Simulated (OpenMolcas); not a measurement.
# Pt³⁺ among point charges: CASSCF and CASPT2 levels and susceptibility

Aim: the splitting of the states of Pt³⁺ in the field of 6 point charges, its lowest levels with spin-orbit coupling and its magnetic susceptibility.

Program: OpenMolcas 26.06. Level of theory: state-averaged CASSCF and CASPT2, spin-orbit coupling by RASSI with atomic mean-field integrals. These are calculated values, not measurements, unless marked.

## 1. The atom as given

- Species: Pt³⁺ (platinum, Z = 78, 75 electrons)
- Basis: ANO-RCC-VDZP [7s6p4d2f], 59 functions
- Scalar Hamiltonian: DKH2, point nucleus
- Inactive shells: 1s 2s 2p 3s 3p 3d 4s 4p 4d 4f 5s 5p
- Active space: 7 electrons in 5 orbitals (5d)
- Some configurations of this space: 5d⁷
- Orbitals: optimised for each spin and parity, averaged over all roots

Outer shells as boxes (Hund's rule):

5d7
```
5d [↑↓][↑↓][↑ ][↑ ][↑ ]
```

The ion sits among 6 point charges of -1.7 e arranged as a trigonal antiprism (D3d), 1.92 Å from the ion, with a polar angle of 60.8° against the regular 54.74°.

The work runs as a chain of OpenMolcas steps in one folder; each step below is one input file. Labels, J, g values, rates, χT and fits are worked out afterwards by a script from the matrices that RASSI stores. The input lists half of the charges; inversion (Group=XYZ) makes the rest.

## 2. GATEWAY and SEWARD: basis and integrals

The input, a.inp:

```
&GATEWAY
Coord
1

Pt 0.0 0.0 0.0
Basis=ANO-RCC-VDZP
Group=XYZ
NoMove
AngMom=0.0 0.0 0.0
AMFI
XField
3 Angstrom 0
0.000000 1.675299 0.937962 -1.700000
1.450852 -0.837650 0.937962 -1.700000
1.450852 0.837650 -0.937962 -1.700000
&SEWARD
```

On the command line:

```console
$ OMP_NUM_THREADS=1 MOLCAS_MEM=1689 MOLCAS_PROJECT=a pymolcas a.inp > a.log
```

Log:

```text
Basis set label: PT.ANO-RCC...7S6P4D2F.

      Electronic valence basis set:
      ------------------
      Associated Effective Charge  78.000000 au
      Associated Actual Charge     78.000000 au
      Nuclear Model: Point charge

      Shell  nPrim  nBasis  Cartesian Spherical Contaminant
         s      24       7        X
         p      21       6        X
         d      15       4                 X
         f      11       2                 X
                  Relativistic Douglas-Kroll-Hess integrals:
                    - DKH order of Hamiltonian: 2
                    - DKH order of Properties : 0
                  Atomic mean-field integrals
```

## 3. Reference wave functions, quartets of even parity, 10 roots

The input, a.inp:

```
&RASSCF
FileOrb=start.orb
Symmetry=1
Spin=4
nActEl=7 0 0
Inactive=15 19
Ras2=5 0
CIRoot=10 10 1
SDav=10
CIMx=300
Iter=120 100
PrWF=0.3
OrbListing=Nothing
MaxOrb=0
>>> COPY $Project.JobIph JOB001
```

start.orb holds the contracted functions of the basis, ordered by shell, or the orbitals of the step before.

Log, cut to the lines that bear on the results:

```text
[...]
      Number of active orbitals                  5
[...]
      Spin quantum number                      1.5
[...]
      Active orbitals                            5   0
[...]
      Number of CSFs                            10
      Number of root(s) required                10
[...]
      Convergence after 11 iterations
[...]
      Natural orbitals and occupation numbers for root  1
      sym 1:   1.020981   1.979019   1.000000   1.020981   1.979019
      Natural orbitals and occupation numbers for root  2
      sym 1:   1.979019   1.000000   1.979019   1.020981   1.020981
      Natural orbitals and occupation numbers for root  3
      sym 1:   1.999996   1.000004   1.000000   1.999996   1.000004
::    RASSCF root number  1 Total energy: -18402.44336541
::    RASSCF root number  2 Total energy: -18402.44336539
::    RASSCF root number  3 Total energy: -18402.43406952
[...]
::    RASSCF root number  7 Total energy: -18402.34551533
::    RASSCF root number  8 Total energy: -18402.33906799
::    RASSCF root number  9 Total energy: -18402.33906794
::    RASSCF root number 10 Total energy: -18402.29502643
```

## 4. Reference wave functions, doublets of even parity, 40 roots

The input, a.inp:

```
&RASSCF
FileOrb=start.orb
Symmetry=1
Spin=2
nActEl=7 0 0
Inactive=15 19
Ras2=5 0
CIRoot=40 40 1
SDav=40
CIMx=300
Iter=120 100
PrWF=0.3
OrbListing=Nothing
MaxOrb=0
>>> COPY $Project.JobIph JOB002
```

Log, cut to the lines that bear on the results:

```text
[...]
      Number of active orbitals                  5
[...]
      Spin quantum number                      0.5
[...]
      Active orbitals                            5   0
[...]
      Number of CSFs                            40
      Number of root(s) required                40
[...]
      Convergence after  7 iterations
[...]
      Natural orbitals and occupation numbers for root  1
      sym 1:   1.978276   0.089494   1.951971   1.977375   1.002884
      Natural orbitals and occupation numbers for root  2
      sym 1:   1.956587   1.968994   1.982643   1.001700   0.090075
      Natural orbitals and occupation numbers for root  3
      sym 1:   1.783264   0.845985   1.981987   1.133446   1.255317
::    RASSCF root number  1 Total energy: -18402.41363133
::    RASSCF root number  2 Total energy: -18402.41363125
::    RASSCF root number  3 Total energy: -18402.37421038
[...]
::    RASSCF root number 27 Total energy: -18402.26785352
::    RASSCF root number 28 Total energy: -18402.26633451
::    RASSCF root number 29 Total energy: -18402.26278150
::    RASSCF root number 30 Total energy: -18402.25344364
```

## 5. State interaction with spin-orbit coupling

The input, a.inp:

```
&RASSI
NrOfJobIphs=2 10 40
1 2 3 4 5 6 7 8 9 10
1 2 3 4 5 6 7 8 9 10 11 12 13 14 15 16 17 18 19 20 21 22 23 24 25 26 27
28 29 30 31 32 33 34 35 36 37 38 39 40
IphNames
JOB001
JOB002
EJob
SpinOrbit
DIPRint=1.0
SOCoupling=1000.0
Subsets=2
Property=9
'ANGMOM' 1 'ANGMOM' 2 'ANGMOM' 3 'MLTPL  1' 1 'MLTPL  1' 2 'MLTPL  1' 3
'AMFI' 1 'AMFI' 2 'AMFI' 3
SOProperty=3
'ANGMOM' 1 'ANGMOM' 2 'ANGMOM' 3
```

On the command line:

```console
$ OMP_NUM_THREADS=1 MOLCAS_MEM=1689 MOLCAS_PROJECT=a pymolcas a.inp > a.log
```

Log:

```text
SPIN-FREE ENERGIES:
  (Shifted by EMIN (a.u.) =     -18402.4433654080)

 SF State       Relative EMIN(au)   Rel lowest level(eV)    D:o, cm**(-1)      L_eff

     1             0.0000000000        0.0000000000              0.0000         2.8
     2             0.0000000165        0.0000004479              0.0036         2.8
     3             0.0092958874        0.2529539838           2040.2115         3.0
    11             0.0297340780        0.8091054803           6525.8758         3.9
    12             0.0297341581        0.8091076605           6525.8934         3.9
     4             0.0473709620        1.2890295437          10396.7244         2.9
     5             0.0473710094        1.2890308333          10396.7348         2.9
     6             0.0645939702        1.7576914710          14176.7378         3.0
    13             0.0691550280        1.8818041784          15177.7743         4.4
    14             0.0691550640        1.8818051565          15177.7822         4.4
    15             0.0762848605        2.0758168040          16742.5916         3.8
    16             0.0766790106        2.0865421733          16829.0976         4.2
    17             0.0776342747        2.1125362338          17038.7538         3.9
    18             0.0776343070        2.1125371150          17038.7609         3.9
    19             0.0912679794        2.4835282384          20031.0061         2.6
    20             0.0951131749        2.5881613406          20874.9290         3.2
    21             0.0951132239        2.5881626736          20874.9398         3.2
     7             0.0978500788        2.6626362885          21475.6100         2.6
     8             0.1042974211        2.8380774100          22890.6380         1.5
     9             0.1042974630        2.8380785511          22890.6473         1.5
    22             0.1165629846        3.1718403971          25582.6181         4.0
    23             0.1185498853        3.2259067195          26018.6924         4.4
    24             0.1185499262        3.2259078302          26018.7013         4.4
    25             0.1266890212        3.4473838900          27805.0262         3.4
    26             0.1296298184        3.5274070579          28450.4566         4.3
    27             0.1339673317        3.6454368082          29402.4307         3.5
    28             0.1339673397        3.6454370255          29402.4325         3.5
    29             0.1423510958        3.8735706516          31242.4543         3.9
    30             0.1423511687        3.8735726327          31242.4703         3.9
    10             0.1483389791        4.0365092544          32556.6427         1.7
    31             0.1497240723        4.0741995612          32860.6356         3.9
    32             0.1506695507        4.0999273407          33068.1441         4.1
    33             0.1506695628        4.0999276698          33068.1468         4.1
    34             0.1625379646        4.4228833349          35672.9599         3.0
    35             0.1625379662        4.4228833770          35672.9602         3.0
    36             0.1755118601        4.7759210155          38520.4008         3.8
    37             0.1755118929        4.7759219094          38520.4080         3.8
    38             0.1770308964        4.8172560993          38853.7907         4.2
    39             0.1805839068        4.9139384383          39633.5864         3.1
    40             0.1899217691        5.1680346148          41683.0103         3.1
Eigenvalues of complex Hamiltonian:
   -----------------------------------
  (Shifted by EMIN (a.u.) =     -18402.4433654080)

 SO State       Relative EMIN(au)   Rel lowest level(eV)    D:o, cm**(-1)     J-value

     1            -0.0369202943        0.0000000000              0.0000         3.7
     2            -0.0369202943        0.0000000000              0.0000         3.7
     3            -0.0340347110        0.0785207219            633.3123         3.6
     4            -0.0340347110        0.0785207219            633.3123         3.6
     5            -0.0322459754        0.1271946953           1025.8944         3.3
     6            -0.0322459754        0.1271946953           1025.8944         3.3
     7            -0.0196056604        0.4711551916           3800.1229         2.3
     8            -0.0196056604        0.4711551916           3800.1229         2.3
     9            -0.0189791276        0.4882040170           3937.6309         3.4
    10            -0.0189791276        0.4882040170           3937.6309         3.4
    11             0.0096167902        1.2663385797          10213.7095         2.5
    12             0.0096167902        1.2663385797          10213.7095         2.5
    13             0.0199983563        1.5488353859          12492.1999         2.5
    14             0.0199983563        1.5488353859          12492.1999         2.5
    15             0.0211946267        1.5813875627          12754.7509         2.5
    16             0.0211946267        1.5813875627          12754.7509         2.5
    17             0.0285102343        1.7804553855          14360.3411         2.8
    18             0.0285102343        1.7804553855          14360.3411         2.8
    19             0.0323299188        1.8843942956          15198.6650         3.1
    20             0.0323299188        1.8843942956          15198.6650         3.1
    21             0.0334521667        1.9149322160          15444.9699         2.7
    22             0.0334521667        1.9149322160          15444.9699         2.7
    23             0.0454158344        2.2404802002          18070.6915         2.5
    24             0.0454158344        2.2404802002          18070.6915         2.5
    25             0.0483875378        2.3213443699          18722.9050         2.7
    26             0.0483875378        2.3213443699          18722.9050         2.7
    27             0.0520033829        2.4197365250          19516.4913         2.5
    28             0.0520033829        2.4197365250          19516.4913         2.5
    29             0.0573362269        2.5648506039          20686.9152         2.5
    30             0.0573362269        2.5648506039          20686.9152         2.5
    31             0.0635871111        2.7349458281          22058.8257         2.7
    32             0.0635871111        2.7349458281          22058.8257         2.7
    33             0.0657884254        2.7948466413          22541.9584         3.2
    34             0.0657884254        2.7948466413          22541.9584         3.2
    35             0.0678200648        2.8501303674          22987.8517         2.6
    36             0.0678200648        2.8501303674          22987.8517         2.6
    37             0.0731733007        2.9957993370          24162.7512         2.7
    38             0.0731733007        2.9957993370          24162.7512         2.7
    39             0.0758323169        3.0681548536          24746.3378         2.6
    40             0.0758323169        3.0681548536          24746.3378         2.6
    41             0.0825930810        3.2521246156          26230.1540         2.8
Weights of the five most important spin-orbit-free states for each spin-orbit state.

 SO State  Total energy (au)           Spin-free states, spin, and weights
 -------------------------------------------------------------------------------------------------------
    1        -0.036920       1 1.5  0.3170    2 1.5  0.3170    3 1.5  0.1603    4 1.5  0.0335    5 1.5  0.0335
    2        -0.036920       1 1.5  0.3170    2 1.5  0.3170    3 1.5  0.1603    4 1.5  0.0335    5 1.5  0.0335
    3        -0.034035       2 1.5  0.2578    1 1.5  0.2578    3 1.5  0.1149   11 0.5  0.0935   12 0.5  0.0935
    4        -0.034035       2 1.5  0.2578    1 1.5  0.2578    3 1.5  0.1149   11 0.5  0.0935   12 0.5  0.0935
    5        -0.032246       2 1.5  0.2989    1 1.5  0.2989    3 1.5  0.1220    4 1.5  0.0459    5 1.5  0.0459
    6        -0.032246       2 1.5  0.2989    1 1.5  0.2989    3 1.5  0.1220    4 1.5  0.0459    5 1.5  0.0459
    7        -0.019606       3 1.5  0.4842    6 1.5  0.1052   11 0.5  0.0768   12 0.5  0.0768   14 0.5  0.0534
    8        -0.019606       3 1.5  0.4842    6 1.5  0.1052   11 0.5  0.0768   12 0.5  0.0768   14 0.5  0.0534
    9        -0.018979       2 1.5  0.2554    1 1.5  0.2554    3 1.5  0.1155    5 1.5  0.0798    4 1.5  0.0798
   10        -0.018979       2 1.5  0.2554    1 1.5  0.2554    3 1.5  0.1155    5 1.5  0.0798    4 1.5  0.0798
   11         0.009617       2 1.5  0.2753    1 1.5  0.2753    3 1.5  0.2718    4 1.5  0.0432    5 1.5  0.0432
   12         0.009617       2 1.5  0.2753    1 1.5  0.2753    3 1.5  0.2718    4 1.5  0.0432    5 1.5  0.0432
```

These steps: 10 s of run time, 1 thread, shared host.

States without spin-orbit coupling:

| state | degeneracy | E (cm-1) | free-ion L (%) |
| --- | --- | --- | --- |
| 4E | 2 | 0 | F (87) |
| 4A2 | 1 | 2040 | F (100) |
| 2E | 2 | 6526 | G (41) |
| 4E | 2 | 10397 | F (96) |
| 4A1 | 1 | 14177 | F (100) |
| 2E | 2 | 15178 | H (47) |
| 2A1 | 1 | 16743 | G (54) |
| 2A2 | 1 | 16829 | G (66) |
| 2E | 2 | 17039 | G (58) |
| 2A2 | 1 | 20031 | P (66) |
| 2E | 2 | 20875 | P (42) |
| 4A2 | 1 | 21476 | F (75) |
| 4E | 2 | 22891 | P (83) |
| 2A1 | 1 | 25583 | G (90) |
| 2E | 2 | 26019 | H (57) |
| 2A1 | 1 | 27805 | D (43) |
| 2A2 | 1 | 28450 | H (72) |
| 2E | 2 | 29402 | H (36) |
| 2E | 2 | 31242 | H (50) |
| 4A2 | 1 | 32557 | P (75) |
| 2A1 | 1 | 32861 | H (50) |
| 2E | 2 | 33068 | H (48) |
| 2E | 2 | 35673 | D (48) |
| 2E | 2 | 38520 | H (31) |

With spin-orbit coupling:

| E (cm-1) | Degeneracy | Label | 2S+1 | g |
| --- | --- | --- | --- | --- |
| 0.0 | 2 | E1/2 | 4 | 2.24 4.23 4.23 |
| 633.3 | 2 | E3/2 | 4 | 0.00 0.00 1.71 |
| 1026 | 2 | E1/2 | 4 | 2.22 2.23 3.10 |
| 3800 | 2 | E3/2 | 4 | 0.00 0.00 7.35 |
| 3938 | 2 | E1/2 | 4 | 1.72 2.36 2.36 |
| 10214 | 2 | E1/2 | 4 | 0.24 0.24 0.86 |
| 12492 | 2 | E1/2 | 4 | 1.22 1.22 3.34 |
| 12755 | 2 | E3/2 | 4 | 0.00 0.00 1.22 |
| 14360 | 2 | E3/2 | 4 | 0.00 0.00 1.91 |
| 15199 | 2 | E1/2 | 2 | 1.19 1.19 3.65 |
| 15445 | 2 | E1/2 | 4 | 0.85 1.27 1.27 |
| 18071 | 2 | E1/2 | 4 | 0.58 0.59 3.22 |
| 18723 | 2 | E3/2 | 4 | 0.00 0.00 0.68 |
| 19516 | 2 | E1/2 | 4 | 0.07 1.36 1.36 |
| 20687 | 2 | E1/2 | 2 | 1.24 1.64 1.64 |
| 22059 | 2 | E3/2 | 2 | 0.00 0.00 3.90 |
| 22542 | 2 | E1/2 | 2 | 0.17 1.16 1.16 |
| 22988 | 2 | E3/2 | 2 | 0.00 0.00 0.85 |
| 24163 | 2 | E1/2 | 2 | 0.44 0.44 0.60 |
| 24746 | 2 | E1/2 | 2 | 0.42 0.42 3.67 |
| 26230 | 2 | E1/2 | 4 | 1.11 1.42 1.42 |
| 26549 | 2 | E1/2 | 4 | 1.23 1.23 2.75 |
| 28258 | 2 | E3/2 | 4 | 0.00 0.00 1.97 |
| 29456 | 2 | E1/2 | 4 | 0.13 2.19 2.19 |

The table of states holds 24 of 33 computed; the rest, higher up, is left out. Principal g values are given for doublets only; a zero marks a field direction without first-order Zeeman splitting.

Powder χT (cm³ K/mol): 1.29 at 2 K, 1.30 at 5 K, 1.33 at 10 K, 1.38 at 20 K, 1.54 at 50 K, 1.80 at 100 K, 2.05 at 150 K, 2.29 at 200 K, 2.51 at 250 K, 2.69 at 300 K.

## 6. CASPT2: IPEA 0.25, imaginary shift 0.1 (closed shells correlated: 5s 5p)

The input, a.inp:

```
>>> COPY JOB001 $Project.JobIph
&CASPT2
Multistate=10 1 2 3 4 5 6 7 8 9 10
NoMult
Frozen=14 16
IPEA=0.25
Imaginary=0.1
MaxIter=60
WThr=0.0 0.3 0.05
PrWF=0.5
NoMix
>>> COPY JOB002 $Project.JobIph
&CASPT2
Multistate=40 1 2 3 4 5 6 7 8 9 10 11 12 13 14 15 16 17 18 19 20 21 22
23 24 25 26 27 28 29 30 31 32 33 34 35 36 37 38 39 40
NoMult
Frozen=14 16
IPEA=0.25
Imaginary=0.1
MaxIter=60
WThr=0.0 0.3 0.05
PrWF=0.5
NoMix
```

Log, cut to the lines that bear on the results:

```text
[...]
      Active orbitals                            5   0
[...]
      E2 (Variational):          -0.2540316420
      Total energy:          -18402.6973970500
[...]
::    CASPT2 Root  1     Total energy: -18402.69739705
::    CASPT2 Root  2     Total energy: -18402.69739914
[...]
::    CASPT2 Root 27     Total energy: -18402.52319581
::    CASPT2 Root 28     Total energy: -18402.52148061
::    CASPT2 Root 29     Total energy: -18402.52691958
::    CASPT2 Root 30     Total energy: -18402.51616280
```

Time for this run: 3.7 s (1 thread, shared host).

SS-CASPT2: lowest energy less the reference's lowest, -0.2540 hartree; reference weights 0.940 to 0.948.

Spin-free states, with their symmetry labels:

| state | degeneracy | E (cm-1) | free-ion L (%) |
| --- | --- | --- | --- |
| 4E | 2 | 0 | F (87) |
| 4A2 | 1 | 2652 | F (100) |
| 2E | 2 | 5379 | G (41) |
| 4E | 2 | 11301 | F (96) |
| 2E | 2 | 14143 | H (47) |
| 4A1 | 1 | 15206 | F (100) |
| 2A1 | 1 | 15390 | G (54) |
| 2E | 2 | 15842 | G (58) |
| 2A2 | 1 | 15958 | G (66) |
| 2A2 | 1 | 18001 | P (66) |
| 2E | 2 | 19332 | P (42) |
| 4E | 2 | 22123 | P (83) |
| 4A2 | 1 | 22679 | F (75) |
| 2A1 | 1 | 25020 | G (90) |
| 2E | 2 | 25742 | H (57) |
| 2A1 | 1 | 26733 | D (43) |
| 2A2 | 1 | 27785 | H (72) |
| 2E | 2 | 28235 | H (36) |
| 2E | 2 | 29763 | H (50) |
| 2A1 | 1 | 32042 | H (50) |
| 2E | 2 | 32733 | H (48) |
| 4A2 | 1 | 32836 | P (75) |
| 2E | 2 | 34736 | D (48) |
| 2A1 | 1 | 37416 | F (74) |

With spin-orbit coupling:

```
E (cm-1)  Degeneracy  Label  2S+1               g
       0           2   E1/2     4  3.34 3.38 3.38
     450           2   E3/2     4  0.00 0.00 1.26
    1060           2   E1/2     4  1.32 1.32 4.29
    3910           2   E3/2     4  0.00 0.00 7.17
    3950           2   E1/2     4  1.51 2.15 2.15
   10370           2   E1/2     4  0.12 0.12 1.22
   12210           2   E1/2     2  0.76 0.76 3.26
   12550           2   E3/2     2  0.00 0.00 1.46
   14050           2   E3/2     4  0.00 0.00 2.28
   14710           2   E1/2     2  1.28 1.28 3.35
   15740           2   E1/2     4  0.65 0.67 0.67
   18260           2   E1/2     4  0.50 0.50 4.00
   18790           2   E3/2     4  0.00 0.00 1.51
   19200           2   E1/2     2  0.68 1.35 1.35
   19960           2   E1/2     4  0.71 1.67 1.67
   21530           2   E3/2     2  0.00 0.00 4.44
   22190           2   E1/2     2  0.24 1.23 1.23
   22720           2   E3/2     4  0.00 0.00 1.12
   23360           2   E1/2     2  0.26 0.26 0.28
   24180           2   E1/2     2  0.08 0.08 3.87
   25680           2   E1/2     4  0.41 1.79 1.79
   26350           2   E1/2     4  0.88 0.89 0.89
   27650           2   E3/2     4  0.00 0.00 1.39
   28780           2   E1/2     4  0.28 1.88 1.88
```

Powder χT (cm³ K/mol): 1.07 at 2 K, 1.09 at 5 K, 1.12 at 10 K, 1.19 at 20 K, 1.37 at 50 K, 1.68 at 100 K, 1.96 at 150 K, 2.20 at 200 K, 2.39 at 250 K, 2.55 at 300 K.

## 7. The methods side by side

A. CASSCF
B. SS-CASPT2, IPEA 0.25, imaginary shift 0.1 (closed shells correlated: 5s 5p)

| method | ground state | first state of that spin (cm-1) | first gap with spin-orbit (cm-1) | χT at 300 K |
| --- | --- | --- | --- | --- |
| A | 4E | 4A2 2040 | 633.3 | 2.69 |
| B | 4E | 4A2 2652 | 453.3 | 2.55 |

## 8. Summary of results

| quantity | value |
| --- | --- |
| method | SS-CASPT2, IPEA 0.25, imaginary shift 0.1 (closed shells correlated: 5s 5p) |
| spin-free ground state | 4E, 2-fold in its orbital part |
| first state of the same spin within the active space | 4A2 at 2650 cm⁻¹ |
| lowest level | 2-fold E1/2, g = 3.34, 3.38, 3.38 |
| next level | 453.3 cm⁻¹ |
| χT at 300 K | 2.55 cm³ K/mol |
| effective moment at 300 K | 4.52 μB |

Cost by method:

| method | time of its own steps | time with the reference |
| --- | --- | --- |
| A. CASSCF | 10 s | 10 s |
| B. SS-CASPT2, IPEA 0.25, imaginary shift 0.1, +5s 5p | 3.7 s | 14 s |

Times are of one thread on a shared host.

The spin-free ground state (4E) comes to 87 % from free-ion F terms and keeps the highest spin of the shell. χT at 300 K is 2.55, against 1.88 cm³ K/mol for the spin alone, so orbital moment adds to it. An active space of the d shell alone favours high spin; real ions in strong fields can be low spin. CASPT2 does not keep the components of a term degenerate, and the means are used. The field of point charges can differ much from that of real complexes. With metal d orbitals alone active, the gaps between spin states are rough; where two lie within a few thousand cm-1, their order is open. This is an electrostatic model: the charges have no orbitals.

Run times: of two timed runs behind this, the shorter took 3.7 s of wall time and the longer 10 s, on one thread (processor not recorded).
